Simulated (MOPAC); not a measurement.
# PM6-DH2 (COSMO toluene) run of AlBSi2H8O (SMILES [AlH2][O]B[SiH2][SiH3])

Aim: the vertical singlet–triplet gap of AlBSi2H8O at PM6-DH2 (COSMO toluene), from 2 runs. The job is set up through an ASE script.

The results are computed with MOPAC 23.2.5.

3 further runs of the same task are left out: 2 that didn't finish, 1 set aside as unsound or not needed.

### Step 1. The system as given

The species is AlBSi2H8O (13 atoms), meant as a singlet with charge 0. SMILES: `[AlH2][O]B[SiH2][SiH3]`. Geometry: a rough force-field guess. This is one conformer, not always the lowest.

Bond lengths: Al1–O2 1.773 Å, O2–B3 1.465 Å, B3–Si4 2.018 Å, Si4–Si5 2.247 Å, Al1–H6 1.610 Å, Al1–H7 1.644 Å, B3–H8 1.143 Å, Si4–H9 1.436 Å, Si4–H10 1.446 Å, Si5–H11 1.441 Å, Si5–H12 1.504 Å, Si5–H13 1.510 Å. Some angles: Al1–O2–B3 104.6°, O2–B3–Si4 119.1°, B3–Si4–Si5 107.3°, O2–Al1–H6 123.1°, O2–Al1–H7 120.3°, O2–B3–H8 121.3°, Si4–B3–H8 117.5°, B3–Si4–H9 109.0°, B3–Si4–H10 106.0°, Si5–Si4–H9 111.1°.

### Step 2. A single-point energy at PM6-DH2 (COSMO toluene)

mopac_ase.py reads:

```python
from ase.calculators.mopac import MOPAC
from ase import Atoms

molecule = Atoms(
    ['Al', 'O', 'B', 'Si', 'Si', 'H', 'H', 'H', 'H', 'H', 'H', 'H', 'H'],
    positions=[
        [-1.849000, 0.023400, 1.655600],
        [-0.307800, -0.808400, 1.928900],
        [-0.002000, -1.449900, 0.647300],
        [1.430300, -0.656400, -0.531400],
        [0.637200, 1.290100, -1.326600],
        [-3.279500, -0.673500, 1.898800],
        [-1.870200, 1.574800, 1.112600],
        [-0.337300, -2.519700, 0.422600],
        [2.617200, -0.450000, 0.250000],
        [1.593100, -1.577400, -1.633700],
        [1.615700, 1.846100, -2.225800],
        [0.470400, 2.236000, -0.168900],
        [-0.697600, 1.130300, -2.014600],
    ],
)
pm = MOPAC(label="job", method="PM6-DH2", task="1SCF GRADIENTS PL PULAY BONDS EPS=2.37 PRECISE ITRY=80 DAMP=1.0 AUX(PRECISION=6) THREADS=1")
molecule.calc = pm
energy = molecule.get_potential_energy()
print("energy / eV: %.6f" % energy)
print("forces (eV/A):")
for sym, f in zip(molecule.get_chemical_symbols(), molecule.get_forces()):
    print(f"{sym:2s} {f[0]:10.5f} {f[1]:10.5f} {f[2]:10.5f}")
homo, lumo = pm.get_homo_lumo_levels()
print(f"HOMO {homo:.3f} eV, LUMO {lumo:.3f} eV, gap {lumo - homo:.3f} eV")
print("heat of formation (kcal/mol): %.4f" % (pm.get_final_heat_of_formation() / 0.0433641153))
```

Launch:

```sh
export ASE_MOPAC_COMMAND="mopac PREFIX.mop > /dev/null 2>&1"
python mopac_ase.py
```

Standard output:

```text
energy / eV: 1.628555
forces (eV/A):
Al   -1.05579    1.39829   -0.41117
O    -0.58373   -0.84735   -2.33139
B     0.63423    1.44100    2.76997
Si   -1.13694    1.63118   -0.78986
Si   -0.42697   -1.04347    1.12977
H     1.09402    0.16252    0.00746
H     0.34418   -1.52362    0.61040
H    -0.94479   -1.22567    0.00119
H     1.07025    0.00599    0.51539
H     0.39959   -0.71128   -0.67106
H     0.54337    0.52381   -0.75375
H    -0.06811    0.10567   -0.07696
H     0.13070    0.08294    0.00001
HOMO -8.126 eV, LUMO -0.803 eV, gap 7.323 eV
heat of formation (kcal/mol): 37.5554
```

The calculator wrote job.mop:

```
PM6-DH2 1SCF GRADIENTS PL PULAY BONDS EPS=2.37 PRECISE ITRY=80 DAMP=1.0 AUX(PRECISION=6) THREADS=1 DISP RELSCF=0.0001 
Title: ASE calculation

 Al -1.849 1 0.0234 1 1.6556 1
 O  -0.3078 1 -0.8084 1 1.9289 1
 B  -0.002 1 -1.4499 1 0.6473 1
 Si 1.4303 1 -0.6564 1 -0.5314 1
 Si 0.6372 1 1.2901 1 -1.3266 1
 H  -3.2795 1 -0.6735 1 1.8988 1
 H  -1.8702 1 1.5748 1 1.1126 1
 H  -0.3373 1 -2.5197 1 0.4226 1
 H  2.6172 1 -0.45 1 0.25 1
 H  1.5931 1 -1.5774 1 -1.6337 1
 H  1.6157 1 1.8461 1 -2.2258 1
 H  0.4704 1 2.236 1 -0.1689 1
 H  -0.6976 1 1.1303 1 -2.0146 1
```

It took 0.28 s on 1 thread of Arm Neoverse N1, shared host.

### Step 3. The triplet, same level

mopac_ase.py reads:

```python
from ase.calculators.mopac import MOPAC
from ase import Atoms

atoms = Atoms(
    ['Al', 'O', 'B', 'Si', 'Si', 'H', 'H', 'H', 'H', 'H', 'H', 'H', 'H'],
    positions=[
        [-1.849000, 0.023400, 1.655600],
        [-0.307800, -0.808400, 1.928900],
        [-0.002000, -1.449900, 0.647300],
        [1.430300, -0.656400, -0.531400],
        [0.637200, 1.290100, -1.326600],
        [-3.279500, -0.673500, 1.898800],
        [-1.870200, 1.574800, 1.112600],
        [-0.337300, -2.519700, 0.422600],
        [2.617200, -0.450000, 0.250000],
        [1.593100, -1.577400, -1.633700],
        [1.615700, 1.846100, -2.225800],
        [0.470400, 2.236000, -0.168900],
        [-0.697600, 1.130300, -2.014600],
    ],
)
calc = MOPAC(label="job", method="PM6-DH2", task="1SCF GRADIENTS EPS=2.37 BONDS PL ITRY=80 PRECISE DAMP=1.0 PULAY AUX(PRECISION=9) THREADS=1 UHF TRIPLET", charge=0)
atoms.calc = calc
epot = atoms.get_potential_energy()
print("E =", round(epot, 6), "eV")
print("dipole (e A):", atoms.get_dipole_moment().round(4))
```

Launch:

```sh
export ASE_MOPAC_COMMAND="mopac PREFIX.mop > /dev/null 2>&1"
python mopac_ase.py
```

Standard output:

```text
E = 3.74411 eV
dipole (e A): [-0.6344 -0.0225  0.0762]
```

The calculator wrote job.mop:

```
PM6-DH2 1SCF GRADIENTS EPS=2.37 BONDS PL ITRY=80 PRECISE DAMP=1.0 PULAY AUX(PRECISION=9) THREADS=1 UHF TRIPLET DISP RELSCF=0.0001 
Title: ASE calculation

 Al -1.849 1 0.0234 1 1.6556 1
 O  -0.3078 1 -0.8084 1 1.9289 1
 B  -0.002 1 -1.4499 1 0.6473 1
 Si 1.4303 1 -0.6564 1 -0.5314 1
 Si 0.6372 1 1.2901 1 -1.3266 1
 H  -3.2795 1 -0.6735 1 1.8988 1
 H  -1.8702 1 1.5748 1 1.1126 1
 H  -0.3373 1 -2.5197 1 0.4226 1
 H  2.6172 1 -0.45 1 0.25 1
 H  1.5931 1 -1.5774 1 -1.6337 1
 H  1.6157 1 1.8461 1 -2.2258 1
 H  0.4704 1 2.236 1 -0.1689 1
 H  -0.6976 1 1.1303 1 -2.0146 1
```

Wall time 0.38 s (1 thread of Arm Neoverse N1, shared host).

### Step 4. What came out

At PM6-DH2 (COSMO toluene):

```
                                          quantity          value
                             singlet: total energy   -23.86119 Eh
                            singlet: dipole moment         1.72 D
                              singlet: HOMO energy       -8.13 eV
                              singlet: LUMO energy       -0.80 eV
                            singlet: HOMO–LUMO gap        7.32 eV
                        singlet: dispersion energy   -2.22 kJ/mol
singlet: heat of formation at this unrelaxed shape  37.6 kcal/mol
                 singlet: largest force on an atom     3.186 eV/Å
                             triplet: total energy   -23.78345 Eh
                            triplet: dipole moment         3.07 D
               triplet: HOMO energy (over α and β)       -6.06 eV
                        triplet: dispersion energy   -2.22 kJ/mol
triplet: heat of formation at this unrelaxed shape  86.3 kcal/mol
                                     triplet: ⟨S²⟩          2.006
                 triplet: largest force on an atom     5.786 eV/Å
  vertical energy of the triplet above the singlet       2.116 eV
```

What this shows: At this shape the triplet lies 2.12 eV (204 kJ/mol) above the singlet. The largest force (singlet) is 3.19 eV/Å: the shape isn't a stationary point for this species at this level.
